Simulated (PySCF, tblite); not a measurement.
# C₃H₈AsGe radical: geometry, infrared bands and EPR parameters

Wanted: the infrared bands and EPR parameters of C₃H₈AsGe radical (`C=[C](C)[GeH2][AsH]`), by calculation.

Programs: tblite 0.8.0 and PySCF 2.14.0, with density-fitted response routines of our own. Each step states its level of theory. These are calculated values for one molecule in the gas phase, unless marked as measured. Atoms are numbered from 0 throughout.

## Step 1: The starting structure

13 atoms, charge 0, multiplicity 2; geometry from: force field or distance geometry start.

Bonds of the start (Å): C0–C1 1.34, C1–C2 1.48, C1–Ge3 1.93, Ge3–As4 2.39, C0–H5 1.07, C0–H6 1.10, C2–H7 1.12, C2–H8 1.11, C2–H9 1.11, Ge3–H10 1.55, Ge3–H11 1.56, As4–H12 1.57.

## Step 2: Geometry optimisation with GFN2-xTB

What the job is given:

```
{"job": {"kind": "relax", "xc": "GFN2-xTB", "basis": "xTB"}, "charge": 0, "multiplicity": 2}
C     -0.076200     1.287700     0.830100
C     -0.386800     0.266200     0.021400
C     -1.491400     0.365800    -0.959100
Ge     0.634300    -1.364100     0.152100
As     2.932600    -0.924300    -0.348900
H      0.717300     1.215200     1.550100
H     -0.644900     2.221900     0.770200
H     -2.450100     0.574500    -0.429400
H     -1.601000    -0.576600    -1.537300
H     -1.298500     1.196000    -1.669000
H      0.078600    -2.421500    -0.839900
H      0.524800    -1.932400     1.604500
H      3.056900     0.092000     0.837600
```

Command:

```bash
OMP_NUM_THREADS=1 python probes_run.py task.json out
```

The driver reads the jobs from task.json and runs them one after another.

Output:

```text
step      E/eV     max force
  0    -400.39183    1.281
  1    -400.45509    0.918
  2    -400.48949    0.403
  3    -400.50398    0.269
  4    -400.51613    0.311
  5    -400.52292    0.312
  6    -400.52857    0.210
  7    -400.53203    0.239
  8    -400.53411    0.160
  9    -400.53494    0.073
 10    -400.53538    0.064
 11    -400.53579    0.070
 12    -400.53621    0.067
 13    -400.53671    0.089
 14    -400.53732    0.090
 15    -400.53795    0.069
 16    -400.53846    0.062
 17    -400.53885    0.052
 18    -400.53923    0.067
 19    -400.53966    0.066
 20    -400.54008    0.073
 21    -400.54037    0.043
 22    -400.54061    0.040
 23    -400.54090    0.050
 24    -400.54128    0.078
 25    -400.54159    0.068
 26    -400.54177    0.033
 27    -400.54188    0.027
 28    -400.54199    0.035
 29    -400.54211    0.043
 30    -400.54220    0.028
 31    -400.54227    0.020
 32    -400.54233    0.024
 33    -400.54243    0.039
 34    -400.54254    0.041
 35    -400.54263    0.026
 36    -400.54270    0.020
 37    -400.54276    0.024
 38    -400.54282    0.023
 39    -400.54287    0.016
 40    -400.54289    0.012
 41    -400.54291    0.012
 42    -400.54294    0.017
 43    -400.54297    0.019
 44    -400.54300    0.020
 45    -400.54304    0.018
 46    -400.54307    0.021
 47    -400.54311    0.019
 48    -400.54316    0.030
 49    -400.54322    0.032
 50    -400.54327    0.024
 51    -400.54334    0.027
 52    -400.54343    0.034
 53    -400.54359    0.048
 54    -400.54387    0.072
 55    -400.54433    0.082
 56    -400.54491    0.070
 57    -400.54558    0.069
 58    -400.54624    0.067
 59    -400.54687    0.081
 60    -400.54761    0.072
 61    -400.54801    0.124
 62    -400.54930    0.085
 63    -400.55026    0.081
 64    -400.55196    0.107
 65    -400.55287    0.125
 66    -400.55384    0.090
 67    -400.55486    0.159
 68    -400.55602    0.063
 69    -400.55650    0.055
 70    -400.55720    0.130
 71    -400.55804    0.071
 72    -400.55903    0.064
 73    -400.56054    0.060
 74    -400.56139    0.105
 75    -400.56241    0.099
 76    -400.56380    0.105
 77    -400.56524    0.109
 78    -400.56623    0.160
 79    -400.56770    0.130
 80    -400.56966    0.074
 81    -400.57167    0.076
 82    -400.57215    0.050
 83    -400.57278    0.079
 84    -400.57342    0.082
 85    -400.57436    0.100
 86    -400.57578    0.105
 87    -400.57718    0.102
 88    -400.57770    0.115
 89    -400.57839    0.204
 90    -400.57976    0.071
 91    -400.58039    0.045
 92    -400.58100    0.040
 93    -400.58141    0.043
 94    -400.58175    0.051
 95    -400.58236    0.062
 96    -400.58323    0.066
 97    -400.58551    0.144
 98    -400.58667    0.198
 99    -400.58987    0.248
100    -400.59454    0.123
101    -400.59612    0.173
102    -400.60173    0.123
103    -400.60750    0.127
104    -400.61166    0.163
105    -400.61329    0.091
106    -400.61445    0.083
107    -400.61513    0.061
108    -400.61578    0.084
109    -400.61649    0.056
110    -400.61712    0.047
111    -400.61739    0.034
112    -400.61758    0.029
113    -400.61771    0.025
114    -400.61781    0.027
115    -400.61789    0.029
116    -400.61797    0.022
117    -400.61804    0.014
118    -400.61808    0.012
119    -400.61811    0.012
120    -400.61814    0.015
121    -400.61819    0.017
122    -400.61824    0.019
123    -400.61828    0.021
124    -400.61830    0.019
125    -400.61832    0.017
126    -400.61835    0.022
127    -400.61839    0.029
128    -400.61847    0.035
129    -400.61858    0.038
130    -400.61873    0.032
131    -400.61887    0.020
132    -400.61895    0.014
133    -400.61899    0.014
134    -400.61901    0.015
135    -400.61903    0.015
136    -400.61905    0.014
137    -400.61908    0.013
138    -400.61912    0.017
139    -400.61917    0.012
140    -400.61921    0.012
141    -400.61923    0.009
```

Step by step: (not every step is listed)

```tsv
step	energy from step 0 (eV)	largest force (eV/Å)
0	0.0000	1.2807
1	-0.0633	0.9182
2	-0.0977	0.4033
3	-0.1121	0.2695
4	-0.1243	0.3114
5	-0.1311	0.3120
6	-0.1367	0.2097
7	-0.1402	0.2391
8	-0.1423	0.1602
20	-0.1482	0.0732
32	-0.1505	0.0238
44	-0.1512	0.0202
56	-0.1531	0.0703
68	-0.1642	0.0631
80	-0.1778	0.0740
92	-0.1892	0.0403
104	-0.2198	0.1631
116	-0.2261	0.0223
128	-0.2266	0.0354
136	-0.2272	0.0142
137	-0.2272	0.0129
138	-0.2273	0.0170
139	-0.2273	0.0122
140	-0.2274	0.0124
141	-0.2274	0.0090
```

Distances of close pairs at the start and the end, largest changes first:

```tsv
bond	before (Å)	after (Å)	change (Å)
As4–H12	1.567	1.509	-0.058
C1–Ge3	1.928	1.976	+0.048
Ge3–H11	1.563	1.520	-0.044
Ge3–H10	1.553	1.520	-0.033
Ge3–As4	2.393	2.365	-0.028
C2–H7	1.115	1.091	-0.024
C2–H9	1.109	1.089	-0.020
C2–H8	1.111	1.093	-0.018
```

The next job starts from the end point, and lists it.

## Step 3: Vibrational analysis with GFN2-xTB

What the job is given:

```
{"job": {"kind": "ir", "xc": "GFN2-xTB", "basis": "xTB"}, "charge": 0, "multiplicity": 2}
C     -0.447151     1.297414     1.095603
C     -0.419596     0.347835     0.176517
C     -1.101378     0.480788    -1.146190
Ge     0.596903    -1.323878     0.451735
As     2.469186    -1.539011    -0.976402
H      0.063354     1.181333     2.039094
H     -0.981261     2.226636     0.954562
H     -1.792606    -0.350454    -1.291757
H     -0.362688     0.437267    -1.950272
H     -1.651544     1.416983    -1.225511
H     -0.385180    -2.465930     0.249281
H      0.908534    -1.380630     1.937907
H      3.099040    -0.327868    -0.332295
```

Output:

```text
mode    cm-1     km/mol
  1      30.3      0.09
  2      67.1      0.69
  3      97.5      1.69
  4     136.0      0.29
  5     219.5      0.56
  6     251.6      2.24
  7     313.0     10.46
  8     342.7     22.48
  9     364.7     25.93
 10     528.5      4.16
 11     596.7     40.81
 12     635.1    235.60
 13     682.6     43.06
 14     716.7     71.41
 15     843.0    275.94
 16     893.3     45.31
 17     954.1      4.24
 18    1002.8      3.89
 19    1035.1      0.23
 20    1178.8     15.22
 21    1393.1      5.93
 22    1413.8      0.21
 23    1473.7      6.51
 24    1479.0      3.74
 25    1690.8      2.52
 26    1808.6    400.71
 27    1862.5    255.48
 28    1888.4   1011.47
 29    2956.5     38.62
 30    2987.2     23.89
 31    3012.5     39.28
 32    3049.2     59.42
 33    3081.1     47.41
```

The strongest bands and the atoms that carry them (share of the mass-weighted mode):

```tsv
cm⁻¹	km/mol	atoms
635	235.6	H11 74 %
717	71.4	H10 45 %, H12 31 %
843	275.9	H10 51 %, H11 46 %
1809	400.7	H11 58 %, H10 41 %
1862	255.5	H12 85 %
1888	1011.5	H10 51 %, H11 34 %, H12 14 %
3049	59.4	H6 82 %, H5 12 %
3081	47.4	H5 81 %, H6 10 %
```

## Step 4: g tensor and hyperfine couplings: B3LYP/def2-TZVP-core+pcH-1

Settings changed since step 3:

```diff
@@ -1,2 +1,2 @@
-{"job": {"kind": "ir", "xc": "GFN2-xTB", "basis": "xTB"}, "charge": 0, "multiplicity": 2}
+{"job": {"kind": "epr", "basis": "pcH-1"}, "charge": 0, "multiplicity": 2}
 C     -0.447151     1.297414     1.095603
```

With the program's defaults for keys left out, this is: UKS B3LYP, def2-TZVP-core on As Ge, pcH-1 on C H, non-relativistic, mean-field spin-orbit, GIAO.

Output:

```text
UKS, coarse grid
  cycle   1  E = -4431.98021746  |g| = 1.89e+00
  cycle   2  E = -4431.92274942  |g| = 1.07e+00
  cycle   3  E = -4432.04716321  |g| = 5.19e-01
  cycle   4  E = -4432.10414489  |g| = 6.43e-02
  cycle   5  E = -4432.10558297  |g| = 2.24e-02
  cycle   6  E = -4432.10575612  |g| = 1.01e-02
  cycle   7  E = -4432.10580332  |g| = 1.64e-03
  cycle   8  E = -4432.10580219  |g| = 5.99e-04
UKS, final grid
  cycle   1  E = -4432.10580928  |g| = 5.61e-04
  cycle   2  E = -4432.10580919  |g| = 7.10e-04
  cycle   3  E = -4432.10580943  |g| = 7.25e-05
  cycle   4  E = -4432.10580944  |g| = 5.16e-05
  cycle   5  E = -4432.10580944  |g| = 1.61e-05
E = -4432.10580944 Eh   <S^2> = 0.7532 (exact 0.7500)
g shifts (ppm)      1          2          3
  rmc          -176       -176       -176
  gc            -24         46         43
  oz_so         142      38464     102133
  total         -57      38335     102002
hyperfine (MHz)  atom isotope    a_iso     a_fc   dipolar eigenvalues
    0   13C      -0.76      -0.75     -0.73     -0.16      0.89
    1   13C      21.15      21.09     -3.06     -2.13      5.19
    2   13C      -0.97      -0.98     -0.77      0.07      0.71
    3  73Ge      13.64      13.85     -0.70     -0.27      0.97
    4  75As     -13.12       1.76   -273.62   -262.15    535.77
    5    1H       1.53       1.53     -0.81     -0.69      1.50
    6    1H       4.17       4.17     -0.69     -0.43      1.12
    7    1H       0.57       0.57     -1.06     -0.70      1.76
    8    1H       0.45       0.48     -2.60     -1.72      4.31
    9    1H       0.15       0.16     -0.95     -0.57      1.52
   10    1H      -2.60      -2.65     -1.89     -1.43      3.33
   11    1H      45.40      45.40     -1.82     -1.32      3.15
   12    1H     -34.54     -35.47    -13.85      3.82     10.03
```

Wall time 4.3 min (1 thread of Arm Neoverse V2, shared host); peak memory 1.1 GiB.

Principal g values 2.00226, 2.04065, 2.10432; g(iso) = 2.04908, against 2.00232 for a free electron.

Hyperfine couplings; where a row names several nuclei, a(iso) is their mean (it holds for fast rotation or exchange) and the dipolar term the largest among them:

```tsv
nuclei	isotope	a(iso) (MHz)	a(iso) (G, at g = 2.0023)	largest dipolar term (MHz)
H12	1H	-34.5	-12.3	-13.9
H10, H11	1H	21.4	7.6	3.3
C1	13C	21.2	7.5	5.2
Ge3	73Ge	13.6	4.9	1.0
As4	75As	-13.1	-4.7	535.8
H6	1H	4.2	1.5	1.1
H5	1H	1.5	0.5	1.5
C2	13C	-1.0	-0.3	-0.8
C0	13C	-0.8	-0.3	0.9
H7, H8, H9	1H	0.4	0.1	4.3
```

Mulliken spin populations:

C0 0.00; C1 0.03; C2 0.00; Ge3 -0.03; As4 1.01; H5 0.00; H6 0.00; H7 0.00; H8 0.00; H9 0.00; H10 0.00; H11 0.02; H12 -0.03

In first order the couplings over 0.8 MHz of 1H, 75As give 96 distinct lines over 43.7 G, if the averaged nuclei exchange fast; the same motion can average rows kept apart here too.

Orbitals, density, ELF and potential are computed afterwards from the orbital file.

ELF in a plane through or near 5 of the atoms.

Ten even steps from ' ' (0.00) to '@' (1.00):
```
                                                        
                                                        
                                                        
                          ##@@@@##..                    
                        ..@@@@@@@@--                    
              ..--::    ..@@@@@@@@++**##%%++::          
              ..--==..    ++@@%%==**@@@@@@@@++          
              ..::--::..  ..==--++--@@@@@@%%--          
        ........----::::--==##%%%%++++**++..            
  ..::==++====++++--::--**%%::::==--                    
  --++####******##++::--++##++##%%**++##%%##++          
  ++##%%%%++::::**##**--::..--**--..@@@@@@@@@@--        
  ++##%%%%++::::++**++::    --##::::##@@@@@@@@::        
  --**%%%%%%##******--      **%%%%++--==++++::          
  ..--**%%%%%%##**++::      ++****--..                  
      ::==++++++--::        ......                      
          ........                                      
                                                        
                                                        
                                                        
```
The map spans 10.7 Å across and 9.8 Å up, centred on the molecule. Atoms in the plane (x, y in Å): C0 (1.0, 1.4), C1 (0.5, 0.2), C2 (1.3, -1.1), H5 (0.5, 2.3), H9 (2.3, -0.9).

log10 of the density (e/Å³) in the same plane.

Ten even steps from '0' (-4.0) to '9' (1.4):
```
0000000000000000000000000000
0000000000000011100000000000
0000000000001222221100000000
0000000111122344433221000000
0000011222233556554332100000
0000122333334577766543310000
0001123344444577777654320000
0012233455555567987754320000
0123344555656677776654320000
1234455666666778765543321000
2334566666666677776654421000
2345667776655567787775431000
2345667766554567787765431000
2334566665544456766554321000
1234455554433455555443210000
0123344433322234433321100000
0012233322211122222210000000
0000111111000000100000000000
0000000000000000000000000000
0000000000000000000000000000
```
The map spans 10.7 Å across and 9.8 Å up, centred on the molecule. Atoms in the plane (x, y in Å): C0 (1.0, 1.4), C1 (0.5, 0.2), C2 (1.3, -1.1), H5 (0.5, 2.3), H9 (2.3, -0.9).

On the surface of density 0.002 e/bohr³ the electrostatic potential runs from -0.52 V near C0 to 0.80 V near H8.

The spin density lies nearest to As4 78 %; H12 11 %.

## Step 5: Summary of results

| quantity | value |
| --- | --- |
| strongest single infrared mode (GFN2-xTB) | 1888 cm⁻¹, 1011 km/mol |
| zero-point energy (GFN2-xTB) | 55.7 kcal/mol |
| g(iso) (B3LYP) | 2.04908 |
| ⟨S²⟩ | 0.753 (exact 0.75) |
| largest a(iso) (averaged by class) | 1H on H12, -34.5 MHz |
| potential on the surface of density 0.002 e/bohr³, 1st and 99th percentile | -0.52 V and 0.80 V |

In words: Over 141 steps the energy fell by 0.227 eV; of the close pairs, As4–H12 changed most, 1.567 to 1.509 Å. No mode is imaginary among the 33: a minimum at this level. The strongest single mode, at 1888 cm⁻¹, moves mainly H10 and H11. Unscaled tight-binding wavenumbers are off by several per cent, some by more. Its intensities can rank the bands wrongly. As4 carries the largest spin population, 1.01 e. The isotropic g lies 46.8 ppt above the free-electron value. The hyperfine terms hold no scalar relativity, which the heavier nuclei need. The conformer search found further structures of the same energy, which may be mirror or relabelled copies of this one.
